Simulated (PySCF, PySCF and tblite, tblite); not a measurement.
# C₈H₆O₂: telling isomers apart by computed NMR, part 2 of 4

PySCF and tblite. Atoms count from 0.

## Step 7: Shieldings, isomer B, conformer 1: PBE0/pcSseg-1 in water

The job: settings as JSON, then the geometry in Å.

```
{"job": {"xc": "PBE0", "basis": "pcSseg-1", "solvent": "water", "kind": "nmr", "pop": false}, "charge": 0, "multiplicity": 1}
O      2.319536    -1.892845    -0.511037
C      1.156184    -1.933290    -0.205879
C      0.230276    -0.799625    -0.056664
C     -1.128617    -1.098181     0.057895
C     -2.076826    -0.098342     0.168209
C     -1.681048     1.230915     0.176466
C     -0.339082     1.545769     0.078693
C      0.630264     0.550921    -0.040064
C      2.043765     0.986570    -0.095642
O      2.374424     2.137592    -0.231628
H      0.661066    -2.907398    -0.015491
H     -1.440441    -2.133125     0.048932
H     -3.122712    -0.353338     0.249616
H     -2.417590     2.015444     0.262137
H     -0.005247     2.573062     0.092650
H      2.788447     0.184815     0.010396
```

What it wrote:

```text
coarse grid: 14584 points
cycle   1  E = -458.0597081020  dE =  1.974e+00  |g| = 9.923e-01  |ddm| = 4.114e+00
cycle   2  E = -457.5202501917  dE =  5.395e-01  |g| = 1.951e+00  |ddm| = 3.462e+00
cycle   3  E = -458.2454965398  dE = -7.252e-01  |g| = 1.171e-01  |ddm| = 2.584e+00
cycle   4  E = -458.2482871457  dE = -2.791e-03  |g| = 6.289e-02  |ddm| = 1.996e-01
cycle   5  E = -458.2492483649  dE = -9.612e-04  |g| = 1.690e-02  |ddm| = 8.128e-02
cycle   6  E = -458.2493114052  dE = -6.304e-05  |g| = 4.943e-03  |ddm| = 1.582e-02
cycle   7  E = -458.2493170500  dE = -5.645e-06  |g| = 1.774e-03  |ddm| = 5.329e-03
final grid: 144312 points
cycle   8  E = -458.3288647277  dE = -1.414e-05  |g| = 1.487e-02  |ddm| = 6.570e-02
cycle   9  E = -458.3287639104  dE =  1.008e-04  |g| = 2.773e-02  |ddm| = 4.133e-02
cycle  10  E = -458.3289082025  dE = -1.443e-04  |g| = 1.880e-03  |ddm| = 2.762e-02
cycle  11  E = -458.3289090231  dE = -8.206e-07  |g| = 3.752e-04  |ddm| = 1.893e-03
cycle  12  E = -458.3289090568  dE = -3.360e-08  |g| = 1.445e-04  |ddm| = 5.195e-04
cycle  13  E = -458.3289090622  dE = -5.413e-09  |g| = 3.859e-05  |ddm| = 1.989e-04
cycle  14  E = -458.3289090625  dE = -3.457e-10  |g| = 8.447e-06  |ddm| = 4.342e-05
converged SCF energy = -458.3289090625

GIAO shielding tensors (ppm)
atom      isotropic    diamagn.    paramagn.     s11        s22        s33       span
  0 O     -321.541     401.514    -723.056   -951.036   -366.372    352.784   1303.820
  1 C      -18.311     243.141    -261.451    -95.111    -39.522     79.700    174.811
  2 C       47.294     262.097    -214.804    -36.083      9.922    168.042    204.125
  3 C       42.218     251.612    -209.394    -60.066      8.374    178.348    238.414
  4 C       43.997     253.512    -209.515    -69.594     22.121    179.464    249.058
  5 C       44.913     254.043    -209.130    -65.706     20.132    180.314    246.020
  6 C       52.803     250.589    -197.786    -53.003     22.044    189.368    242.371
  7 C       46.607     259.516    -212.909    -32.990     10.484    162.327    195.317
  8 C      -14.874     243.204    -258.078    -97.613    -52.612    105.602    203.215
  9 O     -298.103     400.569    -698.672   -917.684   -383.604    406.978   1324.662
 10 H       21.229      27.445      -6.216     18.034     21.794     23.858      5.823
 11 H       23.215      31.909      -8.694     20.455     23.015     26.175      5.720
 12 H       23.161      29.792      -6.630     20.057     23.017     26.411      6.354
 13 H       23.285      29.927      -6.642     19.879     23.437     26.538      6.659
 14 H       22.967      32.526      -9.559     18.465     23.533     26.903      8.437
 15 H       20.199      29.150      -8.951     14.444     22.028     24.126      9.682
```

It took 26 s on 1 thread of Arm Neoverse V2, shared host.

This run: HOMO -7.42 eV, LUMO -2.56 eV; dipole 6.97 D.

## Step 8: Shieldings, isomer B, conformer 2: PBE0/pcSseg-1 in water

The job: settings as JSON, then the geometry in Å.

```
{"job": {"xc": "PBE0", "basis": "pcSseg-1", "solvent": "water", "kind": "nmr", "pop": false}, "charge": 0, "multiplicity": 1}
O     -2.390163    -1.901480     0.613643
C     -1.832781    -1.226708    -0.205956
C     -0.482356    -0.621682    -0.039665
C      0.633079    -1.427435     0.139485
C      1.890898    -0.856584     0.245236
C      2.048995     0.520843     0.177815
C      0.945119     1.335113     0.013317
C     -0.324783     0.771378    -0.091158
C     -1.536622     1.576399    -0.219822
O     -2.647806     1.105293    -0.211606
H     -2.255630    -1.071411    -1.218917
H      0.510108    -2.498669     0.192309
H      2.753895    -1.490043     0.386015
H      3.033711     0.954860     0.262496
H      1.054794     2.409015    -0.024907
H     -1.371558     2.663922    -0.329563
```

What it wrote:

```text
coarse grid: 14584 points
cycle   1  E = -458.0592485246  dE =  1.997e+00  |g| = 9.825e-01  |ddm| = 4.143e+00
cycle   2  E = -457.5763130313  dE =  4.829e-01  |g| = 1.877e+00  |ddm| = 2.777e+00
cycle   3  E = -458.2403838948  dE = -6.641e-01  |g| = 1.189e-01  |ddm| = 2.023e+00
cycle   4  E = -458.2432434200  dE = -2.860e-03  |g| = 6.394e-02  |ddm| = 1.999e-01
cycle   5  E = -458.2442092672  dE = -9.658e-04  |g| = 1.899e-02  |ddm| = 7.956e-02
cycle   6  E = -458.2442874345  dE = -7.817e-05  |g| = 5.246e-03  |ddm| = 1.766e-02
cycle   7  E = -458.2442926254  dE = -5.191e-06  |g| = 2.136e-03  |ddm| = 5.313e-03
final grid: 144312 points
cycle   8  E = -458.3241972158  dE = -1.059e-05  |g| = 1.496e-02  |ddm| = 5.007e-02
cycle   9  E = -458.3241013129  dE =  9.590e-05  |g| = 2.738e-02  |ddm| = 3.534e-02
cycle  10  E = -458.3242404222  dE = -1.391e-04  |g| = 1.841e-03  |ddm| = 2.274e-02
cycle  11  E = -458.3242412306  dE = -8.083e-07  |g| = 3.331e-04  |ddm| = 1.779e-03
cycle  12  E = -458.3242412557  dE = -2.516e-08  |g| = 1.303e-04  |ddm| = 4.657e-04
cycle  13  E = -458.3242412601  dE = -4.359e-09  |g| = 3.408e-05  |ddm| = 1.664e-04
cycle  14  E = -458.3242412603  dE = -2.659e-10  |g| = 7.603e-06  |ddm| = 3.624e-05
converged SCF energy = -458.3242412603

GIAO shielding tensors (ppm)
atom      isotropic    diamagn.    paramagn.     s11        s22        s33       span
  0 O     -268.281     399.125    -667.406   -821.060   -361.053    377.270   1198.330
  1 C      -18.839     245.071    -263.910   -110.782    -42.490     96.756    207.539
  2 C       36.400     263.995    -227.594    -50.048     -0.470    159.719    209.767
  3 C       56.169     249.413    -193.245    -44.808     32.692    180.621    225.429
  4 C       43.552     254.017    -210.466    -68.884     19.323    180.215    249.099
  5 C       49.296     254.026    -204.730    -61.431     27.860    181.460    242.891
  6 C       46.661     249.960    -203.298    -53.068     11.552    181.501    234.569
  7 C       47.338     261.843    -214.505    -27.664     15.142    154.537    182.201
  8 C      -15.618     243.781    -259.399    -91.961    -45.094     90.200    182.161
  9 O     -293.765     403.244    -697.009   -878.592   -353.880    351.177   1229.769
 10 H       20.837      27.711      -6.875     17.096     21.613     23.800      6.704
 11 H       23.838      31.318      -7.480     20.399     23.700     27.416      7.017
 12 H       23.312      29.791      -6.479     20.111     23.346     26.480      6.369
 13 H       23.383      29.775      -6.392     20.168     23.701     26.279      6.112
 14 H       23.185      31.620      -8.435     20.300     23.403     25.851      5.551
 15 H       21.369      27.328      -5.959     18.566     21.666     23.875      5.308
```

Wall time 27 s (1 thread of Arm Neoverse V2, shared host).

This run: HOMO -7.54 eV, LUMO -2.20 eV; dipole 7.39 D.

## Step 9: Shieldings, isomer B, conformer 3: PBE0/pcSseg-1 in water

The job: settings as JSON, then the geometry in Å.

```
{"job": {"xc": "PBE0", "basis": "pcSseg-1", "solvent": "water", "kind": "nmr", "pop": false}, "charge": 0, "multiplicity": 1}
O      2.613226    -1.849632    -0.058366
C      2.136595    -0.749105     0.050300
C      0.689122    -0.470031     0.010098
C     -0.167396    -1.570474     0.061062
C     -1.540217    -1.411253     0.077492
C     -2.085915    -0.136296     0.046942
C     -1.253074     0.965098    -0.011920
C      0.134831     0.823259    -0.039694
C      0.928750     2.060171    -0.159080
O      0.468543     3.167992    -0.053756
H      2.786922     0.128037     0.213832
H      0.277826    -2.554003     0.096333
H     -2.183326    -2.277393     0.117875
H     -3.156960    -0.002481     0.065127
H     -1.657605     1.966089    -0.046761
H      2.001079     1.918966    -0.380894
```

What it wrote:

```text
coarse grid: 14584 points
cycle   1  E = -458.0519370705  dE =  1.981e+00  |g| = 1.003e+00  |ddm| = 4.135e+00
cycle   2  E = -457.4692749174  dE =  5.827e-01  |g| = 2.010e+00  |ddm| = 3.845e+00
cycle   3  E = -458.2428829005  dE = -7.736e-01  |g| = 1.210e-01  |ddm| = 2.913e+00
cycle   4  E = -458.2458211201  dE = -2.938e-03  |g| = 6.638e-02  |ddm| = 2.144e-01
cycle   5  E = -458.2468939805  dE = -1.073e-03  |g| = 1.724e-02  |ddm| = 8.753e-02
cycle   6  E = -458.2469596835  dE = -6.570e-05  |g| = 5.034e-03  |ddm| = 1.603e-02
cycle   7  E = -458.2469657184  dE = -6.035e-06  |g| = 1.742e-03  |ddm| = 5.518e-03
final grid: 144312 points
cycle   8  E = -458.3275726905  dE = -9.068e-06  |g| = 1.493e-02  |ddm| = 5.899e-02
cycle   9  E = -458.3274695085  dE =  1.032e-04  |g| = 2.795e-02  |ddm| = 4.376e-02
cycle  10  E = -458.3276164845  dE = -1.470e-04  |g| = 2.027e-03  |ddm| = 2.958e-02
cycle  11  E = -458.3276174395  dE = -9.550e-07  |g| = 3.912e-04  |ddm| = 2.078e-03
cycle  12  E = -458.3276174773  dE = -3.780e-08  |g| = 1.331e-04  |ddm| = 5.099e-04
cycle  13  E = -458.3276174818  dE = -4.513e-09  |g| = 3.591e-05  |ddm| = 1.872e-04
cycle  14  E = -458.3276174821  dE = -2.909e-10  |g| = 7.583e-06  |ddm| = 3.918e-05
converged SCF energy = -458.3276174821

GIAO shielding tensors (ppm)
atom      isotropic    diamagn.    paramagn.     s11        s22        s33       span
  0 O     -300.566     400.059    -700.625   -934.085   -376.210    408.598   1342.683
  1 C      -11.100     243.604    -254.704    -93.591    -46.967    107.257    200.848
  2 C       47.049     260.106    -213.057    -34.293      9.900    165.540    199.833
  3 C       52.488     250.186    -197.698    -52.360     20.783    189.041    241.401
  4 C       44.157     253.796    -209.639    -68.051     20.727    179.794    247.845
  5 C       44.173     253.794    -209.621    -68.010     20.724    179.805    247.814
  6 C       52.489     250.198    -197.708    -52.381     20.777    189.073    241.454
  7 C       47.064     260.101    -213.038    -34.305      9.937    165.559    199.864
  8 C      -11.084     243.600    -254.685    -93.559    -46.954    107.261    200.820
  9 O     -300.261     400.070    -700.331   -933.384   -376.072    408.672   1342.056
 10 H       20.301      28.528      -8.227     16.407     21.593     22.905      6.497
 11 H       23.008      32.395      -9.387     18.592     23.575     26.857      8.265
 12 H       23.247      29.883      -6.636     19.889     23.263     26.589      6.700
 13 H       23.248      29.882      -6.634     19.889     23.265     26.590      6.700
 14 H       23.004      32.399      -9.395     18.582     23.574     26.856      8.274
 15 H       20.303      28.527      -8.224     16.411     21.592     22.907      6.496
```

Wall time 27 s (1 thread of Arm Neoverse V2, shared host).

This run: HOMO -7.62 eV, LUMO -2.51 eV; dipole 2.88 D.

## Step 10: Boltzmann average, isomer B: properties at PBE0/pcSseg-1 in water

The job: settings as JSON, then the geometry in Å.

```
{"job": {"study": "conf", "smiles": "O=Cc1ccccc1C=O", "search": {"seed": 3015, "n_embed": 90, "ff_keep": 18, "window": 2.5, "nmax": 4, "temps": [250, 298.15, 350], "t_ref": 298.15, "order": 0.0005}, "level": {"nmr": {"xc": "PBE0", "basis": "pcSseg-1", "solvent": "water"}}, "kind": "conf"}, "charge": 0, "multiplicity": 1}
O      2.319536    -1.892845    -0.511037
C      1.156184    -1.933290    -0.205879
C      0.230276    -0.799625    -0.056664
C     -1.128617    -1.098181     0.057895
C     -2.076826    -0.098342     0.168209
C     -1.681048     1.230915     0.176466
C     -0.339082     1.545769     0.078693
C      0.630264     0.550921    -0.040064
C      2.043765     0.986570    -0.095642
O      2.374424     2.137592    -0.231628
H      0.661066    -2.907398    -0.015491
H     -1.440441    -2.133125     0.048932
H     -3.122712    -0.353338     0.249616
H     -2.417590     2.015444     0.262137
H     -0.005247     2.573062     0.092650
H      2.788447     0.184815     0.010396
```

What it wrote:

```text
conformer  sym    E(xTB)   E(DFT)   G(298.15 K)  weight  dipole/D
    1     C1      0.000    0.000    0.000   0.8428    6.967
    2     C1      0.584    2.815    2.852   0.0068    7.395
    3     C2      0.761    0.853    1.021   0.1504    2.880

mean shielding (ppm) by class
class atoms           250 K   298.15 K      350 K
  0 O  0,9         -308.582   -308.211   -307.809
  1 C  1,8          -15.918     -15.77    -15.645
  2 C  2,7           46.949     46.932     46.902
  3 C  3,6           48.134     48.286     48.427
  4 C  4,5           44.425     44.425      44.43
  5 H  10,15         20.664     20.655     20.647
  6 H  11,14         23.082     23.081     23.082
  7 H  12,13         23.227     23.228     23.229
```

The search (ETKDG and KDG, MMFF94s, GFN2-xTB) embedded 90 structures, kept 3 distinct ones after the force field and 3 after xTB; 3 were carried on (window 2.5 kcal/mol at the search's own energies). Energies: PBE0/pcSseg-1 in water with D3(BJ).

Conformer by conformer (298 K):

| no. | group | mirror pair | ΔE xTB | ΔE DFT | ΔG | weight (%) | μ (D) | O0–C1–C2–C3 (°) | C2–C7–C8–O9 (°) | A, B, C (GHz) |
| --- | --- | --- | --- | --- | --- | --- | --- | --- | --- | --- |
| 1 | C1 | yes | 0.00 | 0.00 | 0.00 | 84.3 | 6.97 | 168 | 171 | 1.78, 1.41, 0.79 |
| 2 | C1 | yes | 0.58 | 2.81 | 2.85 | 0.7 | 7.39 | 62 | 4 | 2.23, 1.29, 0.84 |
| 3 | C2 | yes | 0.76 | 0.85 | 1.02 | 15.0 | 2.88 | 10 | -172 | 1.73, 1.33, 0.75 |

Energies in kcal/mol. ΔG holds xTB vibrations and rotation, symmetry numbers and mirror pairs.

Weights (%) by temperature:

| no. | 250 K | 298 K | 350 K |
| --- | --- | --- | --- |
| 1 | 87.4 | 84.3 | 81.3 |
| 3 | 12.3 | 15.0 | 17.4 |
| 2 | 0.3 | 0.7 | 1.3 |

How the weights hang on the way they are made:

| scheme | 1 | 3 | 2 | mean μ (D) |
| --- | --- | --- | --- | --- |
| DFT free energy | 84 | 15 | 1 | 6.36 |
| DFT energy, symmetry counted | 89 | 11 | 1 | 6.54 |
| DFT energy alone | 80 | 19 | 1 | 6.19 |
| xTB energy, symmetry counted | 66 | 9 | 25 | 6.70 |
| xTB free energy | 64 | 13 | 22 | 6.52 |
| lowest conformer only | 100 | 0 | 0 | 6.97 |
| equal weights | 33 | 33 | 33 | 5.75 |
| conformers found from three starts alone | 85 | 15 | 0 | 6.35 |

Shifts against references run at the same level (13C TMS 187.9, 17O H2O 344.3, 1H TMS 31.69 ppm of shielding), by class of atoms, at 298 K:

| atoms | environment | no. 1 | no. 3 | no. 2 | average |
| --- | --- | --- | --- | --- | --- |
| C1, C8 | aldehyde carbonyl carbon | 204.5 | 199.0 | 205.1 | 203.7 |
| C4, C5 | aromatic CH | 143.4 | 143.7 | 141.5 | 143.5 |
| C2, C7 | substituted aromatic carbon | 140.9 | 140.8 | 146.0 | 141.0 |
| C3, C6 | aromatic CH | 140.4 | 135.4 | 136.5 | 139.6 |
| H10, H15 | hydrogen on an aldehyde carbonyl carbon | 10.98 | 11.39 | 10.59 | 11.04 |
| H11, H14 | hydrogen on an aromatic CH | 8.60 | 8.68 | 8.18 | 8.61 |
| H12, H13 | hydrogen on an aromatic CH | 8.47 | 8.44 | 8.34 | 8.46 |
| O0, O9 | aldehyde oxygen | 654.2 | 644.7 | 625.4 | 652.5 |

Effective distances for nuclear Overhauser effects, ⟨r⁻⁶⟩^(−1/6) over all pairs of two classes (Å): H11···H12 2.76; H10···H11 2.86.

## Step 11: GFN2-xTB relaxation, isomer C, conformer 1

The job: settings as JSON, then the geometry in Å.

```
{"job": {"xc": "GFN2-xTB", "basis": "xTB", "kind": "relax"}, "charge": 0, "multiplicity": 1}
O      2.674200    -2.026400    -0.197700
C      2.532600    -0.801500    -0.236100
C      1.222700    -0.166600    -0.113500
C      1.122500     1.239800    -0.164900
C     -0.126900     1.845700    -0.046000
C     -1.282100     1.069500     0.085500
C     -1.177700    -0.321900     0.123000
C     -2.386500    -1.146600     0.280500
O     -3.502300    -0.656000     0.371000
C      0.061400    -0.950600     0.029000
H      3.404500    -0.138900    -0.337800
H      2.008600     1.845500    -0.264600
H     -0.211000     2.933300    -0.073100
H     -2.245800     1.552000     0.165500
H     -2.251000    -2.235900     0.301800
H      0.149300    -2.032400     0.065900
```

What it wrote:

```text
step      E/eV     max force
  0    -768.93574    2.365
  1    -768.95469    2.556
  2    -769.01537    0.302
  3    -769.02158    0.206
  4    -769.02960    0.129
  5    -769.03083    0.111
  6    -769.03221    0.086
  7    -769.03297    0.064
  8    -769.03342    0.042
  9    -769.03360    0.028
 10    -769.03360    0.028
 11    -769.03366    0.027
 12    -769.03380    0.033
 13    -769.03386    0.030
 14    -769.03397    0.029
 15    -769.03407    0.021
 16    -769.03412    0.018
 17    -769.03417    0.018
 18    -769.03421    0.018
 19    -769.03424    0.016
 20    -769.03427    0.015
 21    -769.03429    0.017
 22    -769.03430    0.011
 23    -769.03430    0.005
 24    -769.03431    0.006
 25    -769.03431    0.006
 26    -769.03431    0.004
 27    -769.03431    0.002
```

The energy fell by 0.099 eV, and the atoms moved 0.02 Å (root mean square).

GFN2-xTB relaxation, isomer C, conformer 2:

The job: settings as JSON, then the geometry in Å.

```
{"job": {"xc": "GFN2-xTB", "basis": "xTB", "kind": "relax"}, "charge": 0, "multiplicity": 1}
O      3.568000    -0.347700    -0.314200
C      2.479600    -0.925900    -0.328000
C      1.212600    -0.225200    -0.118800
C      1.192600     1.170800     0.068900
C     -0.018900     1.829500     0.269900
C     -1.220800     1.115400     0.245300
C     -1.199000    -0.265600     0.044200
C     -2.460800    -1.022900     0.036600
O     -3.547600    -0.487600     0.191300
C      0.004200    -0.948500    -0.134000
H      2.424100    -2.023100    -0.472300
H      2.123300     1.720500     0.090800
H     -0.033000     2.909200     0.427800
H     -2.155500     1.638800     0.389900
H     -2.392300    -2.107200    -0.127600
H      0.015900    -2.021400    -0.281200
```

What it wrote:

```text
step      E/eV     max force
  0    -768.93948    2.185
  1    -768.95595    2.460
  2    -769.01328    0.289
  3    -769.01980    0.199
  4    -769.02867    0.122
  5    -769.02986    0.113
  6    -769.03102    0.092
  7    -769.03167    0.063
  8    -769.03201    0.041
  9    -769.03219    0.034
 10    -769.03219    0.034
 11    -769.03225    0.026
 12    -769.03240    0.033
 13    -769.03245    0.029
 14    -769.03252    0.023
 15    -769.03260    0.019
 16    -769.03263    0.015
 17    -769.03267    0.019
 18    -769.03270    0.018
 19    -769.03273    0.019
 20    -769.03277    0.024
 21    -769.03280    0.017
 22    -769.03282    0.013
 23    -769.03284    0.015
 24    -769.03287    0.016
 25    -769.03289    0.012
 26    -769.03290    0.005
 27    -769.03291    0.003
```

Relaxing gained 0.093 eV and moved the atoms by 0.02 Å on average (rms).

## Step 12: GFN2-xTB relaxation, isomer C, conformer 3

The job: settings as JSON, then the geometry in Å.

```
{"job": {"xc": "GFN2-xTB", "basis": "xTB", "kind": "relax"}, "charge": 0, "multiplicity": 1}
O     -1.992500    -2.671400     0.453900
C     -2.215000    -1.463300     0.333000
C     -1.108700    -0.497200     0.149000
C     -1.430600     0.872600     0.016800
C     -0.408700     1.796300    -0.154100
C      0.916600     1.374300    -0.230500
C      1.226000     0.017600    -0.110400
C      2.642000    -0.412400    -0.174600
O      2.969600    -1.595000    -0.078700
C      0.204900    -0.927100     0.084900
H     -3.236400    -1.060500     0.383200
H     -2.464500     1.204900     0.076900
H     -0.652100     2.856700    -0.245400
H      1.712200     2.111200    -0.376300
H      3.383500     0.385400    -0.325800
H      0.446000    -1.983100     0.186700
```

What it wrote:

```text
step      E/eV     max force
  0    -768.87426    2.546
  1    -768.89536    2.789
  2    -768.98055    0.324
  3    -768.98850    0.291
  4    -768.99783    0.123
  5    -768.99883    0.094
  6    -768.99982    0.120
  7    -769.00028    0.113
  8    -769.00056    0.053
  9    -769.00068    0.029
 10    -769.00068    0.029
 11    -769.00072    0.028
 12    -769.00082    0.024
 13    -769.00088    0.024
 14    -769.00094    0.023
 15    -769.00103    0.028
 16    -769.00110    0.031
 17    -769.00115    0.028
 18    -769.00120    0.027
 19    -769.00125    0.027
 20    -769.00132    0.025
 21    -769.00136    0.013
 22    -769.00137    0.010
 23    -769.00139    0.011
 24    -769.00141    0.010
 25    -769.00142    0.006
 26    -769.00142    0.005
 27    -769.00142    0.004
 28    -769.00143    0.004
 29    -769.00143    0.004
```

The energy fell by 0.127 eV, and the atoms moved 0.03 Å (root mean square).

(Part 2 of 4 ends here.)
